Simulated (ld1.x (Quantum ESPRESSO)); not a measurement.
# An RRKJ potential for tungsten, from input to tests, part 2 of 2

Do these settings give a usable potential? It is generated, then checked for transferability, scattering, ghosts and hardness.

ld1.x (Quantum ESPRESSO) 7.5; BLYP, scalar-relativistic. Step numbers count through all parts.

## 3. Testing the new file in other configurations

W.test.in reads:

```
 &input
   title='W', zed=74., rel=1, dft='BLYP', iswitch=2,
   config='[Xe] 4f13.5 5d4.5 6s2 6p0'
 /
 &test
   file_pseudo='W.UPF', nconf=8,
   configts(1)='4f13.5 5s2 5p6 5d4.5 6s2 6p0',
   configts(2)='4f14 5s2 5p6 5d4 6s2 6p0',
   configts(3)='4f14 5s2 5p6 5d4 6s1 6p0',
   configts(4)='4f14 5s2 5p6 5d4 6s0 6p0',
   configts(5)='4f14 5s2 5p6 5d4 6s0 6p1',
   configts(6)='4f13 5s2 5p6 5d4 6s2 6p0',
   configts(7)='4f14 5s1 5p6 5d4 6s2 6p0',
   configts(8)='4f14 5s2 5p6 5d5 6s1 6p0'
 /
```

Launch:

```
ld1.x < W.test.in > W.test.out
```

W.test.out, the pseudopotential blocks, each with the warnings that came before it:

```text
     Warning: convergence not achieved
     Warning: n=2, l=0 expected 1 nodes, found 2
     Warning: n=4, l=3 expected 0 nodes, found 1
     ---------------------- Testing the pseudopotential ----------------------

     W
     scalar relativistic calculation

     atomic number is 74.00   valence charge is 28.00
     dft =BLYP   lsd =0 sic =0 latt =0  beta=0.20 tr2=1.0E-14
     mesh =1273 r(mesh) =  99.08072 xmin = -7.00 dx = 0.01250

     n l     nl             e AE (Ry)        e PS (Ry)    De AE-PS (Ry)
     4 3     4F   1(13.50)       -2.74912       -2.74912        0.00000
     1 0     5S   1( 2.00)       -5.94804       -5.94804       -0.00000
     2 1     5P   1( 6.00)       -3.27106       -3.27107        0.00000
     3 2     5D   1( 4.50)       -0.35565       -0.35565        0.00000
     2 0     6S   1( 2.00)       -0.41626       -0.53498        0.11872  !
     3 1     6P   1( 0.00)       -0.09438       -0.09649        0.00212

     eps = 7.5E-10  iter =201

     Etot =  -32285.811470 Ry,  -16142.905735 Ha, -439270.843089 eV
     Etotps =  -746.406938 Ry,    -373.203469 Ha,  -10155.383743 eV

     Ekin =     990.605489 Ry,     495.302744 Ha,   13477.874289 eV
     Encl =   -1487.617500 Ry,    -743.808750 Ha,  -20240.067195 eV
     Ehrt =     692.427260 Ry,     346.213630 Ha,    9420.952804 eV
     Ecxc =     -57.654526 Ry,     -28.827263 Ha,    -784.429782 eV
     Epseu=    -884.167661 Ry,    -442.083830 Ha,  -12029.713859 eV

     ---------------------- End of pseudopotential test ----------------------

     Warning: convergence not achieved
     ---------------------- Testing the pseudopotential ----------------------

     W
     scalar relativistic calculation

     atomic number is 74.00   valence charge is 28.00
     dft =BLYP   lsd =0 sic =0 latt =0  beta=0.20 tr2=1.0E-14
     mesh =1273 r(mesh) =  99.08072 xmin = -7.00 dx = 0.01250

     n l     nl             e AE (Ry)        e PS (Ry)    De AE-PS (Ry)
     4 3     4F   1(14.00)       -2.42343       -2.39760       -0.02583  !
     1 0     5S   1( 2.00)       -5.80025       -5.79238       -0.00787  !
     2 1     5P   1( 6.00)       -3.16213       -3.17363        0.01150  !
     3 2     5D   1( 4.00)       -0.31877       -0.32976        0.01099  !
     2 0     6S   1( 2.00)       -0.41137       -0.51275        0.10138  !
     3 1     6P   1( 0.00)       -0.09511       -0.09845        0.00334

     eps = 1.2E-10  iter =201

     Etot =  -32286.937832 Ry,  -16143.468916 Ha, -439286.168019 eV
     Etotps =  -747.521639 Ry,    -373.760819 Ha,  -10170.550023 eV
     dEtot_ae =      -1.126362 Ry
     dEtot_ps =      -1.114701 Ry,   Delta E=      -0.011661 Ry

     Ekin =    1008.762639 Ry,     504.381320 Ha,   13724.914906 eV
     Encl =   -1493.618051 Ry,    -746.809026 Ha,  -20321.708845 eV
     Ehrt =     698.469636 Ry,     349.234818 Ha,    9503.163530 eV
     Ecxc =     -58.182524 Ry,     -29.091262 Ha,    -791.613571 eV
     Epseu=    -902.953340 Ry,    -451.476670 Ha,  -12285.306042 eV

     ---------------------- End of pseudopotential test ----------------------

     Warning: convergence not achieved
     ---------------------- Testing the pseudopotential ----------------------

     W
     scalar relativistic calculation

     atomic number is 74.00   valence charge is 28.00
     dft =BLYP   lsd =0 sic =0 latt =0  beta=0.20 tr2=1.0E-14
     mesh =1273 r(mesh) =  99.08072 xmin = -7.00 dx = 0.01250

     n l     nl             e AE (Ry)        e PS (Ry)    De AE-PS (Ry)
     4 3     4F   1(14.00)       -2.97716       -3.03456        0.05740  !
     1 0     5S   1( 2.00)       -6.35393       -6.41136        0.05743  !
     2 1     5P   1( 6.00)       -3.71676       -3.78706        0.07031  !
     3 2     5D   1( 4.00)       -0.85447       -0.91030        0.05583  !
     2 0     6S   1( 1.00)       -0.89476       -1.04805        0.15328  !
     3 1     6P   1( 0.00)       -0.50176       -0.52534        0.02358  !

     eps = 2.8E-10  iter =201

     Etot =  -32286.289893 Ry,  -16143.144947 Ha, -439277.352365 eV
     Etotps =  -746.747015 Ry,    -373.373507 Ha,  -10160.010724 eV
     dEtot_ae =      -0.478423 Ry
     dEtot_ps =      -0.340077 Ry,   Delta E=      -0.138346 Ry

     Ekin =    1010.153509 Ry,     505.076755 Ha,   13743.838652 eV
     Encl =   -1476.253249 Ry,    -738.126624 Ha,  -20085.448671 eV
     Ehrt =     681.379772 Ry,     340.689886 Ha,    9270.644080 eV
     Ecxc =     -57.724275 Ry,     -28.862137 Ha,    -785.378768 eV
     Epseu=    -904.302773 Ry,    -452.151386 Ha,  -12303.666017 eV

     ---------------------- End of pseudopotential test ----------------------

     Warning: convergence not achieved
     ---------------------- Testing the pseudopotential ----------------------

     W
     scalar relativistic calculation

     atomic number is 74.00   valence charge is 28.00
     dft =BLYP   lsd =0 sic =0 latt =0  beta=0.20 tr2=1.0E-14
     mesh =1273 r(mesh) =  99.08072 xmin = -7.00 dx = 0.01250

     n l     nl             e AE (Ry)        e PS (Ry)    De AE-PS (Ry)
     4 3     4F   1(14.00)       -3.61381       -3.77806        0.16425  !
     1 0     5S   1( 2.00)       -6.98891       -7.12781        0.13890  !
     2 1     5P   1( 6.00)       -4.35050       -4.49263        0.14213  !
     3 2     5D   1( 4.00)       -1.45856       -1.56882        0.11026  !
     2 0     6S   1( 0.00)       -1.42860       -1.64651        0.21790  !
     3 1     6P   1( 0.00)       -0.96733       -1.02026        0.05293  !

     eps = 2.4E-10  iter =201

     Etot =  -32285.132225 Ry,  -16142.566112 Ha, -439261.601485 eV
     Etotps =  -745.404636 Ry,    -372.702318 Ha,  -10141.746730 eV
     dEtot_ae =       0.679245 Ry
     dEtot_ps =       1.002302 Ry,   Delta E=      -0.323057 Ry

     Ekin =    1011.969236 Ry,     505.984618 Ha,   13768.542871 eV
     Encl =   -1456.040780 Ry,    -728.020390 Ha,  -19810.444027 eV
     Ehrt =     662.220348 Ry,     331.110174 Ha,    9009.966828 eV
     Ecxc =     -57.184018 Ry,     -28.592009 Ha,    -778.028201 eV
     Epseu=    -906.369421 Ry,    -453.184711 Ha,  -12331.784201 eV

     ---------------------- End of pseudopotential test ----------------------

     Warning: convergence not achieved
     ---------------------- Testing the pseudopotential ----------------------

     W
     scalar relativistic calculation

     atomic number is 74.00   valence charge is 28.00
     dft =BLYP   lsd =0 sic =0 latt =0  beta=0.20 tr2=1.0E-14
     mesh =1273 r(mesh) =  99.08072 xmin = -7.00 dx = 0.01250

     n l     nl             e AE (Ry)        e PS (Ry)    De AE-PS (Ry)
     4 3     4F   1(14.00)       -3.08567       -3.22574        0.14006  !
     1 0     5S   1( 2.00)       -6.46212       -6.57878        0.11666  !
     2 1     5P   1( 6.00)       -3.82411       -3.94524        0.12112  !
     3 2     5D   1( 4.00)       -0.94776       -1.03902        0.09126  !
     2 0     6S   1( 0.00)       -0.96224       -1.14897        0.18673  !
     3 1     6P   1( 1.00)       -0.55309       -0.59138        0.03830  !

     eps = 1.4E-10  iter =201

     Etot =  -32285.889037 Ry,  -16142.944518 Ha, -439271.898435 eV
     Etotps =  -746.207282 Ry,    -373.103641 Ha,  -10152.667291 eV
     dEtot_ae =      -0.077566 Ry
     dEtot_ps =       0.199656 Ry,   Delta E=      -0.277222 Ry

     Ekin =    1012.143031 Ry,     506.071515 Ha,   13770.907472 eV
     Encl =   -1471.451910 Ry,    -735.725955 Ha,  -20020.123137 eV
     Ehrt =     676.751256 Ry,     338.375628 Ha,    9207.669910 eV
     Ecxc =     -57.502867 Ry,     -28.751434 Ha,    -782.366364 eV
     Epseu=    -906.146792 Ry,    -453.073396 Ha,  -12328.755173 eV

     ---------------------- End of pseudopotential test ----------------------

     Warning: convergence not achieved
     ---------------------- Testing the pseudopotential ----------------------

     W
     scalar relativistic calculation

     atomic number is 74.00   valence charge is 28.00
     dft =BLYP   lsd =0 sic =0 latt =0  beta=0.20 tr2=1.0E-14
     mesh =1273 r(mesh) =  99.08072 xmin = -7.00 dx = 0.01250

     n l     nl             e AE (Ry)        e PS (Ry)    De AE-PS (Ry)
     4 3     4F   1(13.00)       -3.86817       -3.87107        0.00290
     1 0     5S   1( 2.00)       -6.87070       -6.87484        0.00414
     2 1     5P   1( 6.00)       -4.14197       -4.12911       -0.01286  !
     3 2     5D   1( 4.00)       -1.08692       -1.07818       -0.00874  !
     2 0     6S   1( 2.00)       -0.98593       -1.17616        0.19024  !
     3 1     6P   1( 0.00)       -0.55079       -0.56015        0.00935  !

     eps = 1.2E-10  iter =201

     Etot =  -32283.809496 Ry,  -16141.904748 Ha, -439243.604843 eV
     Etotps =  -744.406971 Ry,    -372.203485 Ha,  -10128.172800 eV
     dEtot_ae =       2.001974 Ry
     dEtot_ps =       1.999967 Ry,   Delta E=       0.002007 Ry

     Ekin =     969.299537 Ry,     484.649769 Ha,   13187.992045 eV
     Encl =   -1459.701430 Ry,    -729.850715 Ha,  -19860.249711 eV
     Ehrt =     665.865487 Ry,     332.932744 Ha,    9059.561479 eV
     Ecxc =     -56.481133 Ry,     -28.240566 Ha,    -768.464962 eV
     Epseu=    -863.389432 Ry,    -431.694716 Ha,  -11747.011651 eV

     ---------------------- End of pseudopotential test ----------------------

     Warning: convergence not achieved
     ---------------------- Testing the pseudopotential ----------------------

     W
     scalar relativistic calculation

     atomic number is 74.00   valence charge is 28.00
     dft =BLYP   lsd =0 sic =0 latt =0  beta=0.20 tr2=1.0E-14
     mesh =1273 r(mesh) =  99.08072 xmin = -7.00 dx = 0.01250

     n l     nl             e AE (Ry)        e PS (Ry)    De AE-PS (Ry)
     4 3     4F   1(14.00)       -3.48510       -3.47146       -0.01364  !
     1 0     5S   1( 1.00)       -6.77477       -6.77008       -0.00469
     2 1     5P   1( 6.00)       -4.08368       -4.09385        0.01017  !
     3 2     5D   1( 4.00)       -1.07609       -1.08742        0.01133  !
     2 0     6S   1( 2.00)       -0.98416       -1.15076        0.16660  !
     3 1     6P   1( 0.00)       -0.54973       -0.56216        0.01243  !

     eps = 6.0E-10  iter =201

     Etot =  -32280.670019 Ry,  -16140.335009 Ha, -439200.890083 eV
     Etotps =  -741.254697 Ry,    -370.627349 Ha,  -10085.283935 eV
     dEtot_ae =       5.141451 Ry
     dEtot_ps =       5.152241 Ry,   Delta E=      -0.010790 Ry

     Ekin =    1017.545549 Ry,     508.772775 Ha,   13844.412483 eV
     Encl =   -1463.848514 Ry,    -731.924257 Ha,  -19916.673658 eV
     Ehrt =     671.832745 Ry,     335.916373 Ha,    9140.750159 eV
     Ecxc =     -57.145962 Ry,     -28.572981 Ha,    -777.510418 eV
     Epseu=    -909.638516 Ry,    -454.819258 Ha,  -12376.262501 eV

     ---------------------- End of pseudopotential test ----------------------

     Warning: convergence not achieved
     ---------------------- Testing the pseudopotential ----------------------

     W
     scalar relativistic calculation

     atomic number is 74.00   valence charge is 28.00
     dft =BLYP   lsd =0 sic =0 latt =0  beta=0.20 tr2=1.0E-14
     mesh =1273 r(mesh) =  99.08072 xmin = -7.00 dx = 0.01250

     n l     nl             e AE (Ry)        e PS (Ry)    De AE-PS (Ry)
     4 3     4F   1(14.00)       -2.28305       -2.32594        0.04289  !
     1 0     5S   1( 2.00)       -5.66215       -5.69788        0.03572  !
     2 1     5P   1( 6.00)       -3.03334       -3.08001        0.04667  !
     3 2     5D   1( 5.00)       -0.23607       -0.26812        0.03205  !
     2 0     6S   1( 1.00)       -0.37358       -0.47986        0.10628  !
     3 1     6P   1( 0.00)       -0.08144       -0.08990        0.00846  !

     eps = 2.1E-11  iter =201

     Etot =  -32286.822083 Ry,  -16143.411041 Ha, -439284.593175 eV
     Etotps =  -747.323813 Ry,    -373.661907 Ha,  -10167.858468 eV
     dEtot_ae =      -1.010613 Ry
     dEtot_ps =      -0.916875 Ry,   Delta E=      -0.093737 Ry

     Ekin =    1011.328769 Ry,     505.664385 Ha,   13759.828878 eV
     Encl =   -1496.526529 Ry,    -748.263265 Ha,  -20361.280708 eV
     Ehrt =     700.583620 Ry,     350.291810 Ha,    9531.925743 eV
     Ecxc =     -58.284744 Ry,     -29.142372 Ha,    -793.004341 eV
     Epseu=    -904.424929 Ry,    -452.212465 Ha,  -12305.328041 eV

     ---------------------- End of pseudopotential test ----------------------
```

The tests as a table, with energies relative to 4f13.5 5s2 5p6 5d4.5 6s2 6p0. A star marks tests that logged a warning.

```tsv
valence configuration	charge	ΔE all-electron (eV)	error AE − PS (meV)
4f14 5s2 5p6 5d4 6s2 6p0 *	0	-15.325	-159
4f14 5s2 5p6 5d4 6s1 6p0 *	+1	-6.509	-1882
4f14 5s2 5p6 5d4 6s0 6p0 *	+2	9.242	-4395
4f14 5s2 5p6 5d4 6s0 6p1 *	+1	-1.055	-3772
4f13 5s2 5p6 5d4 6s2 6p0 *	+1	27.238	+27
4f14 5s1 5p6 5d4 6s2 6p0 *	+1	69.953	-147
4f14 5s2 5p6 5d5 6s1 6p0 *	0	-13.750	-1275
```

## 4. Does it scatter like the atom?

Taken from the files of the generation run. The phase is arctan(r·u′/u) with u = r·R, unwrapped, with energies in Ry. A pole is an energy at which the radial function vanishes at the test radius. The pseudo phase is shifted by a multiple of π to meet the all-electron one at the reference energy. Levels narrower than the energy grid can be missing from the poles. n/a: a narrow level or a reset projector energy made the automatic matching unsafe. The last column is the largest difference on the grid between −1 and +1 Ry.

```tsv
channel	radius (bohr)	reference (Ry)	poles AE	poles PS	window around the reference with phases within 0.05 rad (Ry)	largest difference near zero (rad)
s	2.56	-5.95	-5.92, 2.48	-5.92, 1.33	below -1.6	0.696
p	2.56	-3.27	-3.16, 4.27	-3.16, 4.04	below 0.5	0.087
d	2.56	-0.36	0.31	0.32	below 2.8	0.002
f	2.56	-2.75	4.01	4.00	n/a	n/a
```

Phases (rad) along the scan:

```tsv
E (Ry)	s AE	s PS	d AE	d PS
-8.00	1.418	1.418	1.431	1.431
-7.52	1.412	1.411	1.426	1.426
-7.04	1.403	1.403	1.421	1.421
-6.56	1.389	1.389	1.416	1.416
-6.08	1.314	1.314	1.409	1.409
-5.60	-1.730	-1.731	1.402	1.402
-5.12	-1.754	-1.755	1.394	1.394
-4.64	-1.771	-1.772	1.384	1.384
-4.16	-1.788	-1.789	1.372	1.372
-3.68	-1.808	-1.810	1.358	1.358
-3.20	-1.834	-1.838	1.339	1.340
-2.72	-1.868	-1.875	1.315	1.315
-2.24	-1.917	-1.931	1.280	1.280
-1.76	-1.993	-2.026	1.222	1.222
-1.28	-2.132	-2.226	1.102	1.103
-0.80	-2.439	-2.800	0.675	0.677
-0.32	-3.213	-3.909	-1.025	-1.025
0.16	-4.042	-4.401	-1.513	-1.512
0.64	-4.384	-4.584	-1.657	-1.655
1.12	-4.535	-4.681	-1.747	-1.744
1.60	-4.620	-4.748	-1.835	-1.830
2.08	-4.676	-4.805	-1.953	-1.942
2.56	-4.719	-4.864	-2.166	-2.141
3.04	-4.754	-4.939	-2.684	-2.606
3.52	-4.787	-5.061	-3.648	-3.544
4.00	-4.820	-5.328	-4.192	-4.147
4.48	-4.858	-6.155	-4.409	-4.386
4.96	-4.904	-7.169	-4.518	-4.504
```

## 5. Cutoff and ghost test in a Bessel basis

This step uses the generator's waves and projectors in a separate script. Basis: spherical Bessel functions vanishing at 20 bohr, q² up to the cutoff; potential fixed at the reference.

Even at 400 Ry an occupied level stays 1814 mRy from its reference, so no cutoffs are read. The ghost test is not conclusive.

## 6. Outcome

The summary covers parts 1 to 2.

```
                                                quantity                                                                    value
                                                 cutoffs                                                           not determined
                                            bound ghosts                                                           not determined
                       largest miss of a reference level                                                            1615 meV (6s)
                            largest test error (AE − PS)  -4395 meV, for 4f14 5s2 5p6 5d4 6s0 6p0 (one of 8 tests with a warning)
largest phase difference near zero energy, channels read                                                                0.696 rad
```

In words: Already in the reference configuration the 6s level is off by 1615 meV; it has no partial wave or projector of its own. The worst unpolarised test, 4f14 5s2 5p6 5d4 6s0 6p0, is off by 4395 meV on 9.2 eV; by total energies transferability rates as poor. Even at 400 Ry an occupied level stays 1814 mRy from its reference, so no cutoffs are read. Ghosts could not be judged. Near zero energy the largest phase difference among the channels read is 0.70 rad, in the s channel. In the s channel the atom's pole at 2.48 Ry sits lower, at 1.33 Ry, in the pseudo curve. These are tests on the free atom; a crystal test is still owed.

Cost: the calculation behind this needed 5.3 s of wall time on one thread (processor not recorded).
